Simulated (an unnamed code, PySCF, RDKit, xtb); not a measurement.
**Which structure has the formula CHNaSb?**

Only the formula CHNaSb is given (odd number of electrons). Aim: find the structure of lowest free energy at 298.15 K, then its properties.

The funnel: GFN2-xTB relaxations, single points with a density functional, relaxations at BLYP-D3(BJ)/def2-SVP, harmonic vibrations, and a last energy at a higher level. All values are calculated.

4 further runs of the same task are left out: 1 that didn't finish, 3 set aside as unsound or not needed.

## (1) Possible bonding patterns

A program enumerates the bonding patterns with one Lewis structure each (two rings at most, one unusual centre or charged pair), with their diastereomers. O–O, O–halogen and N–halogen bonds and N–N–N chains are not drawn. That gives 7 candidates.

| label | SMILES | spin |
| --- | --- | --- |
| c086 | [CH+]1[Na-][Sb]1 | doublet |
| c135 | [C]#[SbH][Na] | doublet |
| c251 | [C]1=[SbH+][Na-]1 | doublet |
| c725 | [Na][C]=[SbH] | doublet |
| c780 | [CH]=[Sb][Na] | doublet |
| c953 | [Na][CH]=[Sb] | doublet |
| c960 | [C]#[Sb+][NaH-] | doublet |

Candidates are built by distance geometry, with a force field where one applies, in up to four conformers (letters a to d). 6 starts with atoms placed at random are added, to find patterns that the rules miss.

## (2) Cheap relaxation of all starts

All 20 starts are relaxed the same way. One of them, c251b (enumerated, embedded by distance geometry and UFF), in full:

The input, start.xyz:

```xyz
4
c251b
C     -2.573341    -0.013944    -1.858914
Na    -1.017695     1.098119    -2.669088
Sb    -0.885352    -1.380046    -2.214098
H     -0.286534    -2.851670    -1.994110
```

Run with:

```sh
$ xtb start.xyz --gfn 2 --opt --uhf 1
```

The program printed (excerpt; [...] marks lines left out):

```text
* xtb version 6.7.1
[...]
          :  # basis functions                  19          :
[...]
          :  # electrons                        11          :
[...]
          :  Hamiltonian                  GFN2-xTB          :
[...]
          :  net charge                          0          :
          :  unpaired electrons                  1          :
[...]
   *** convergence criteria satisfied after 19 iterations ***
[...]
   *** GEOMETRY OPTIMIZATION CONVERGED AFTER 27 ITERATIONS ***
[...]
   *** convergence criteria satisfied after 3 iterations ***
[...]
         ::                     SUMMARY                     ::
         :::::::::::::::::::::::::::::::::::::::::::::::::::::
         :: total energy              -4.902610716930 Eh    ::
         :: gradient norm              0.000124925138 Eh/a0 ::
         :: HOMO-LUMO gap              0.734734247663 eV    ::
         ::.................................................::
         :: SCC energy                -4.925253760937 Eh    ::
         :: -> isotropic ES            0.032044682583 Eh    ::
         :: -> anisotropic ES          0.000290856780 Eh    ::
         :: -> anisotropic XC         -0.000731645878 Eh    ::
         :: -> dispersion             -0.002133184048 Eh    ::
         :: repulsion energy           0.022643044007 Eh    ::
         :: add. restraining           0.000000000000 Eh    ::
         :: total charge               0.000000000000 e     ::
         :::::::::::::::::::::::::::::::::::::::::::::::::::::
[...]
         6        1.0000           -0.2585687              -7.0360 (HOMO)
         7        0.0000           -0.2315677              -6.3013 (LUMO)
[...]
     #   Z          covCN         q      C6AA      α(0)
     1   6          1.659    -0.377    43.989    10.761
     2  11          0.942     0.460    74.203    28.092
     3  51          2.010     0.088   412.962    39.770
     4   1          0.914    -0.171     8.832     4.649
[...]
     #   Z sym  total        # sym  WBO       # sym  WBO       # sym  WBO
 ---------------------------------------------------------------------------
     1   6      3.000 --     3      2.247     2      0.674
     2  11      0.832 --     1      0.674     3      0.130
     3  51      3.235 --     1      2.247     4      0.858     2      0.130
     4   1      0.965 --     3      0.858
 ---------------------------------------------------------------------------
[...]
molecular dipole:
                 x           y           z       tot (Debye)
 q only:       -0.296       2.462      -0.872
   full:       -0.020       1.951      -1.149       5.755
molecular quadrupole (traceless):
[...]
          | TOTAL ENERGY               -4.902610716930 Eh   |
          | GRADIENT NORM               0.000124925138 Eh/α |
          | HOMO-LUMO GAP               0.734734247663 eV   |
           -------------------------------------------------
[...]
```

## (3) What the search left

20 of the 20 relaxations converged; 14 ended on a minimum already found. 6 distinct structures remain:

| label | start | SMILES after | spin | energy (kcal/mol) | note |
| --- | --- | --- | --- | --- | --- |
| c089 | random and drawn | [Na][CH]=[Sb] | doublet | 0.0 |  |
| c264 | random and drawn | [CH]1[Na][Sb]1 ‡ | doublet | 0.6 |  |
| c780a | drawn | [CH]=[Sb][Na] | doublet | 9.5 |  |
| c960a | drawn and random | [C]1[NaH][Sb]1 ‡ | doublet | 21.4 | bonds changed |
| c725a | drawn and random | [C]1[NaH][Sb]1 ‡ | doublet | 22.8 | bonds changed |
| c251b | drawn | [Na][C]=[SbH] | doublet | 39.2 | bonds changed |

‡ marks the bonded skeleton alone, with all bonds drawn single: no Lewis structure was assigned that passes a check against the bond lengths.

GFN2-xTB has no spin polarisation, so it can't rank spin states and is rough for open shells.

## (4) Single points on the low minima

A choice of the minima (the low ones first, few conformers of a pattern, up to a cap) and the lowest that fell apart get a single point at r2SCAN-D4/def2-SVP on the tight-binding geometry, and one at HF/STO-3G for comparison. The first, c089:

The input, input.yaml:

```yaml
crystal:
  periodic: [false, false, false]
  atoms:
    - {symbol: C, position_ang: [-0.345631, 0.167511, -0.183301]}
    - {symbol: Na, position_ang: [1.637625, -0.839574, -0.971005]}
    - {symbol: Sb, position_ang: [-2.100326, -0.517575, 0.287091]}
    - {symbol: H, position_ang: [-0.194537, 1.246228, -0.074536]}
basis:
  gaussian:
    orbitals: def2-SVP
magnetization:
  spin_polarized: true
  initial_magnetization: 1
hamiltonian:
  xc: {name: r2SCAN}
  dispersion: d4
scf:
  lower_state_search: off
```

Run with:

```sh
$ dft run input.yaml --threads 1 --pin off --max-ram 2610MiB --events-out events.jsonl --progress --plain --runs-dir runs
```

The program printed (excerpt; [...] marks lines left out):

```text
Warning: RAYON_NUM_THREADS=1 ignored (pool sized by the plan → 1); use --threads N
Functional definition: r2SCAN
  name "r2SCAN"
[...]
707 factors; their error is unknown
[...]
mean field -12003.38395772 eV, -441.1162242605 hartree, gradient 8.3e-6 eV, S^2 0.800273; 0 other end points of the search recorded, 0 dependent functions left out
reference -12003.38397778 eV, -441.1162249974 hartree; 21, 20 occupied and 39, 40 virtual orbitals, 707 factors
Total energy: -12003.40118544 eV, -441.1168573673 hartree
Checks for a lower state left out: stability, starts, cluster_reference, orbital_swaps, neighbouring_geometries, increment
```

Wall time 5.4 s (1 thread of Arm Neoverse V1, shared host).

Relative energies in kcal/mol, each column from its lowest structure that stays in one piece:

| label | SMILES | spin | GFN2-xTB | HF/STO-3G | r2SCAN-D4/def2-SVP |
| --- | --- | --- | --- | --- | --- |
| c264 | [CH]1[Na][Sb]1 ‡ | doublet | 0.6 | 6.4 | 0.0 |
| c089 | [Na][CH]=[Sb] | doublet | 0.0 | 4.4 | 3.8 |
| c780a | [CH]=[Sb][Na] | doublet | 9.5 | 0.0 | 14.3 |
| c251b | [Na][C]=[SbH] | doublet | 39.2 | 30.1 | 38.0 |
| c725a | [C]1[NaH][Sb]1 ‡ | doublet | 22.8 | 84.0 | 75.0 |
| c960a | [C]1[NaH][Sb]1 ‡ | doublet | 21.4 | 83.3 | 80.6 |

‡ marks the bonded skeleton alone, with all bonds drawn single: no Lewis structure was assigned that passes a check against the bond lengths.

## (5) Third filter: density-functional geometries

3 candidates are relaxed at BLYP-D3(BJ)/def2-SVP (chosen among the lowest in one piece). The first, c264:

The input, input.yaml:

```yaml
crystal:
  periodic: [false, false, false]
  atoms:
    - {symbol: C, position_ang: [-0.516426, 0.382107, -0.131934]}
    - {symbol: Na, position_ang: [1.629806, -0.065695, 0.681442]}
    - {symbol: Sb, position_ang: [-1.220157, -0.385792, 1.532866]}
    - {symbol: H, position_ang: [-1.289253, 0.736321, -0.831124]}
basis:
  gaussian: {orbitals: def2-SVP}
magnetization: {spin_polarized: true, initial_magnetization: 1}
hamiltonian: {xc: {name: BLYP}, dispersion: d3bj}
relax: {f_tol: 0.003}
```

Run with:

```sh
$ dft run input.yaml --threads 1 --pin off --max-ram 2610MiB --events-out events.jsonl --progress --plain --runs-dir runs
```

The program printed (excerpt; [...] marks lines left out):

```text
Warning: RAYON_NUM_THREADS=1 ignored (pool sized by the plan → 1); use --threads N
[...]
Functional definition: BLYP
  name "BLYP"
[...]
707 factors; their error is unknown
[...]
mean field -12000.72761035 eV, -441.0186052951 hartree, gradient 3.5e-5 eV, S^2 0.753271; 4 other end points of the search recorded, 0 dependent functions left out
[...]
reference -12000.72789666 eV, -441.0186158169 hartree; 21, 20 occupied and 39, 40 virtual orbitals, 707 factors
relax step   1: F+E_penalty+E_count = -12000.94424679 eV  Δ(F+E_penalty+E_count) = +0.000e0 eV  max|allowed force component| = 1.154e0 eV/Å  Δτ_max = 0.0000 Å  (72 SCF iters, accepted)
[...]
relax step   5: F+E_penalty+E_count = -12001.03679804 eV  Δ(F+E_penalty+E_count) = -7.344e-5 eV  max|allowed force component| = 6.272e-3 eV/Å  Δτ_max = 0.0026 Å  (31 SCF iters, accepted)
[...]
relax step   6: F+E_penalty+E_count = -12001.03681113 eV  Δ(F+E_penalty+E_count) = -1.308e-5 eV  max|allowed force component| = 1.883e-3 eV/Å  Δτ_max = 0.0014 Å  (25 SCF iters, accepted)
707 factors; their error is unknown
[...]
mean field -12000.82137464 eV, -441.0220510691 hartree, gradient 4.3e-5 eV, S^2 0.753960; 5 other end points of the search recorded, 0 dependent functions left out
[...]
reference -12000.82166488 eV, -441.0220617353 hartree; 21, 20 occupied and 39, 40 virtual orbitals, 707 factors
Total energy: -12001.03710137 eV, -441.0299788802 hartree
Atom 0 at    -0.575180     0.358674    -0.078204 Å, force     0.001168    -0.000635     0.000892 eV/Å
Atom 1 at     1.615673    -0.033133     0.613426 Å, force    -0.000029    -0.000345     0.000813 eV/Å
Atom 2 at    -1.259235    -0.431146     1.630914 Å, force     0.000743     0.000109    -0.000203 eV/Å
Atom 3 at    -1.177288     0.772546    -0.914885 Å, force    -0.001881     0.000871    -0.001502 eV/Å
Dipole moment:     1.181834     0.000854    -0.074863 e Å
```

Wall time 28 s (1 thread of Arm Neoverse V1, shared host).

Energy change by step (eV): 0.0000, -0.0852, -0.0917, -0.0925, -0.0926, -0.0926.

After the run. Bond lengths: C1–Na2 2.331 Å, C1–Sb3 2.003 Å, Na2–Sb3 3.076 Å, C1–H4 1.111 Å. Angles: C1–Na2–Sb3 40.6°, Na2–C1–Sb3 90.1°, C1–Sb3–Na2 49.3°, Na2–C1–H4 142.7°, Sb3–C1–H4 127.2°.

## (6) After refinement

| label | spin | r2SCAN-D4/def2-SVP (kcal/mol) | BLYP-D3(BJ)/def2-SVP, relaxed (kcal/mol) | time | note |
| --- | --- | --- | --- | --- | --- |
| c264 | doublet | 0.0 | 0.0 | 28 s |  |
| c089 | doublet | 3.8 | 0.0 | 50 s | same minimum as c264 |
| c780a | doublet | 14.3 | 0.0 | 58 s | same minimum as c264 |

c264: Bond lengths: C1–Na2 2.331 Å, C1–Sb3 2.003 Å, Na2–Sb3 3.076 Å, C1–H4 1.111 Å. Angles: C1–Na2–Sb3 40.6°, Na2–C1–Sb3 90.1°, C1–Sb3–Na2 49.3°, Na2–C1–H4 142.7°, Sb3–C1–H4 127.2°.

c089: Bond lengths: C1–Na2 2.331 Å, C1–Sb3 2.003 Å, Na2–Sb3 3.074 Å, C1–H4 1.111 Å. Angles: C1–Na2–Sb3 40.7°, Na2–C1–Sb3 90.0°, C1–Sb3–Na2 49.3°, Na2–C1–H4 142.8°, Sb3–C1–H4 127.2°.

c780a: Bond lengths: C1–Na2 2.331 Å, C1–Sb3 2.003 Å, Na2–Sb3 3.075 Å, C1–H4 1.111 Å. Angles: C1–Na2–Sb3 40.7°, Na2–C1–Sb3 90.0°, C1–Sb3–Na2 49.3°, Na2–C1–H4 142.8°, Sb3–C1–H4 127.2°.

## (7) Vibrations and thermal terms

The lowest few in one piece go on as finalists. Harmonic vibrations at BLYP-D3(BJ)/def2-SVP test each finalist and give the zero-point energy and the thermal terms. The first, c264:

The input, input.yaml:

```yaml
crystal:
  periodic: [false, false, false]
  atoms:
    - symbol: C
      position_ang: [-0.575180, 0.358674, -0.078204]
    - symbol: Na
      position_ang: [1.615673, -0.033133, 0.613426]
    - symbol: Sb
      position_ang: [-1.259235, -0.431146, 1.630914]
    - symbol: H
      position_ang: [-1.177288, 0.772546, -0.914885]
basis:
  gaussian:
    orbitals: def2-SVP
magnetization:
  spin_polarized: true
  initial_magnetization: 1
hamiltonian:
  xc: {name: BLYP}
  dispersion: d3bj
scf:
  lower_state_search: "off"
phonons: {}
```

Run with:

```sh
$ dft run input.yaml --threads 1 --pin off --max-ram 2610MiB --events-out events.jsonl --progress --plain --runs-dir runs
```

The program printed (excerpt; [...] marks lines left out):

```text
Warning: RAYON_NUM_THREADS=1 ignored (pool sized by the plan → 1); use --threads N
Functional definition: BLYP
  name "BLYP"
[...]
707 factors; their error is unknown
[...]
mean field -12000.82136266 eV, -441.0220506290 hartree, gradient 5.0e-6 eV, S^2 0.753960; 0 other end points of the search recorded, 0 dependent functions left out
[...]
reference -12000.82165311 eV, -441.0220613026 hartree; 21, 20 occupied and 39, 40 virtual orbitals, 707 factors
[...]
707 factors; their error is unknown
mean field -12000.82131528 eV, -441.0220488876 hartree, gradient 8.8e-7 eV, S^2 0.753945; 0 other end points of the search recorded, 0 dependent functions left out
[...]
reference -12000.82160575 eV, -441.0220595624 hartree; 21, 20 occupied and 39, 40 virtual orbitals, 707 factors
[...]
707 factors; their error is unknown
[...]
707 factors; their error is unknown
mean field -12000.82133674 eV, -441.0220496764 hartree, gradient 3.0e-6 eV, S^2 0.753962; 0 other end points of the search recorded, 0 dependent functions left out
[...]
reference -12000.82162723 eV, -441.0220603515 hartree; 21, 20 occupied and 39, 40 virtual orbitals, 707 factors
Total energy: -12001.03708959 eV, -441.0299784473 hartree
Atom 0 at    -0.575180     0.358674    -0.078204 Å, force     0.000965    -0.000561     0.000751 eV/Å
Atom 1 at     1.615673    -0.033133     0.613426 Å, force     0.000036    -0.000396     0.000917 eV/Å
Atom 2 at    -1.259235    -0.431146     1.630914 Å, force     0.000850     0.000090    -0.000168 eV/Å
Atom 3 at    -1.177288     0.772546    -0.914885 Å, force    -0.001851     0.000868    -0.001500 eV/Å
Dipole moment:     1.181838     0.000855    -0.074867 e Å
Vibrations: 115.23 361.80 432.10 664.77 696.94 3005.34 cm⁻¹, zero-point energy 0.327082 eV
Checks for a lower state left out: stability, starts, cluster_reference, orbital_swaps, neighbouring_geometries, increment
```

Run time: 43 s. Hardware: 1 thread of Arm Neoverse V1, shared host.

## (8) Thermal terms of the finalists

At 298.15 K and 1 atm, ideal gas, rigid rotor and harmonic oscillator:

| label | SMILES | spin | point group | lowest mode (cm⁻¹) | zero-point (kcal/mol) | G − E (kcal/mol) |
| --- | --- | --- | --- | --- | --- | --- |
| c264 | [CH]1[Na][Sb]1 ‡ | doublet | Cs | 115 | 7.5 | -11.1 |

‡ marks the bonded skeleton alone, with all bonds drawn single: no Lewis structure was assigned that passes a check against the bond lengths.

## (9) The final energy

Single points at CCSD(T)/def2-TZVP on the refined geometries decide the order.

c264, CCSD(T)/def2-TZVP:

The input, input.yaml:

```yaml
crystal:
  periodic: [false, false, false]
  atoms:
    - symbol: C
      position_ang: [-0.575180, 0.358674, -0.078204]
    - symbol: Na
      position_ang: [1.615673, -0.033133, 0.613426]
    - symbol: Sb
      position_ang: [-1.259235, -0.431146, 1.630914]
    - symbol: H
      position_ang: [-1.177288, 0.772546, -0.914885]
basis:
  gaussian: {orbitals: def2-TZVP}
magnetization: {spin_polarized: true, initial_magnetization: 1}
correlation: {method: ccsd_t, frozen_orbitals: {Na: 1, H: 0, C: 1, Sb: 4}}
scf: {omitted_lower_state_checks: [cluster_reference]}
```

Run with:

```sh
$ dft run input.yaml --threads 1 --pin off --max-ram 2610MiB --events-out events.jsonl --progress --plain --runs-dir runs
```

The program printed (excerpt; [...] marks lines left out):

```text
Warning: RAYON_NUM_THREADS=1 ignored (pool sized by the plan → 1); use --threads N
Functional definition: HF
  name "HF"
[...]
1002 factors; integrals over basis functions are off by at most 7.0e-4 eV
[...]
mean field -11959.78894363 eV, -439.5141370423 hartree, gradient 1.5e-6 eV, S^2 1.352161; 12 other end points of the search recorded, 0 dependent functions left out
6 core orbitals not correlated: weight in the atoms' cores, before any rotation towards them, 1.000 or more for the frozen orbitals, at most 0.000 for the correlated occupied ones
reference -11959.78894363 eV, -439.5141370423 hartree; 15, 14 occupied and 98, 99 virtual orbitals, 1002 factors
second order -17.37761590 eV of doubles, -0.00000000 eV of singles
cycle   1  -17.11102102 eV  change    2.7e-1 eV  update   1.3e-1
[...]
cycle  14  -17.91367046 eV  change   -7.9e-6 eV  update   3.6e-5
perturbative correction -0.70085403 eV, -0.0257559104 hartree
Total energy: -11978.40346812 eV, -440.1982081999 hartree
Checks for a lower state left out: cluster_reference
```

Wall time 3.6 min (1 thread of Arm Neoverse V1, shared host); peak memory 1.5 GiB.

The reference is strongly spin-contaminated for c264 (⟨S²⟩ 1.35), so the correlated energies there are unreliable.

## (10) Free energies and the winner

Energies in kcal/mol from c264; G adds the thermal terms to the CCSD(T)/def2-TZVP energy. The columns left of the relaxed level are at the tight-binding geometries.

| label | SMILES | spin | GFN2-xTB | HF/STO-3G | r2SCAN-D4/def2-SVP | BLYP-D3(BJ)/def2-SVP | HF/def2-TZVP | MP2/def2-TZVP | CCSD(T)/def2-TZVP | G | share at equilibrium | T1 |
| --- | --- | --- | --- | --- | --- | --- | --- | --- | --- | --- | --- | --- |
| c264 | [CH]1[Na][Sb]1 ‡ | doublet | 0.0 | 0.0 | 0.0 | 0.0 | 0.0 | 0.0 | 0.0 | 0.0 | 100.0 % | 0.051 |

‡ marks the bonded skeleton alone, with all bonds drawn single: no Lewis structure was assigned that passes a check against the bond lengths.

Lowest found: c264, `[CH]1[Na][Sb]1` ‡, a doublet of point group Cs. Bond lengths: C1–Na2 2.331 Å, C1–Sb3 2.003 Å, Na2–Sb3 3.076 Å, C1–H4 1.111 Å. Angles: C1–Na2–Sb3 40.6°, Na2–C1–Sb3 90.1°, C1–Sb3–Na2 49.3°, Na2–C1–H4 142.7°, Sb3–C1–H4 127.2°.

```xyz
4

C    -0.5752    0.3587   -0.0782
Na    1.6157   -0.0331    0.6134
Sb   -1.2592   -0.4311    1.6309
H    -1.1773    0.7725   -0.9149
```

‡ marks the bonded skeleton alone, with all bonds drawn single: no Lewis structure was assigned that passes a check against the bond lengths.

## (11) Density, orbitals and dipole (PBE0/def2-TZVPD)

The input, input.yaml:

```yaml
basis:
  gaussian:
    orbitals: def2-TZVPD
crystal:
  periodic: [false, false, false]
  atoms:
    - {symbol: C, position_ang: [-0.575180, 0.358674, -0.078204]}
    - {symbol: Na, position_ang: [1.615673, -0.033133, 0.613426]}
    - {symbol: Sb, position_ang: [-1.259235, -0.431146, 1.630914]}
    - {symbol: H, position_ang: [-1.177288, 0.772546, -0.914885]}
total_charge: 0
magnetization:
  spin_polarized: true
  initial_magnetization: 1
hamiltonian:
  xc: {name: PBE0}
output: {forces: true, orbitals: {seedname: orbitals}}
```

Run with:

```sh
$ dft run input.yaml --threads 1 --pin off --max-ram 2610MiB --events-out events.jsonl --progress --plain --runs-dir runs
```

The program printed (excerpt; [...] marks lines left out):

```text
Warning: RAYON_NUM_THREADS=1 ignored (pool sized by the plan → 1); use --threads N
Functional definition: PBE0
  name "PBE0"
[...]
1038 factors; their error is unknown
[...]
mean field -12001.53840646 eV, -441.0484015026 hartree, gradient 1.2e-5 eV, S^2 0.764694; 4 other end points of the search recorded, 0 dependent functions left out
[...]
reference -12001.53844826 eV, -441.0484030384 hartree; 21, 20 occupied and 116, 117 virtual orbitals, 1038 factors
Total energy: -12001.53844826 eV, -441.0484030384 hartree
Atom 0 at    -0.575180     0.358674    -0.078204 Å, force    -0.530834    -0.252335     0.564816 eV/Å
Atom 1 at     1.615673    -0.033133     0.613426 Å, force    -0.094051     0.007553    -0.010057 eV/Å
Atom 2 at    -1.259235    -0.431146     1.630914 Å, force     0.386027     0.467944    -1.011363 eV/Å
Atom 3 at    -1.177288     0.772546    -0.914885 Å, force     0.238858    -0.223162     0.456604 eV/Å
Dipole moment:     1.330454    -0.008520    -0.064244 e Å
```

Run time: 27 s. Hardware: 1 thread of Arm Neoverse V1, shared host; peak memory 0.47 GiB.

(Part 1 of 2 ends here.)
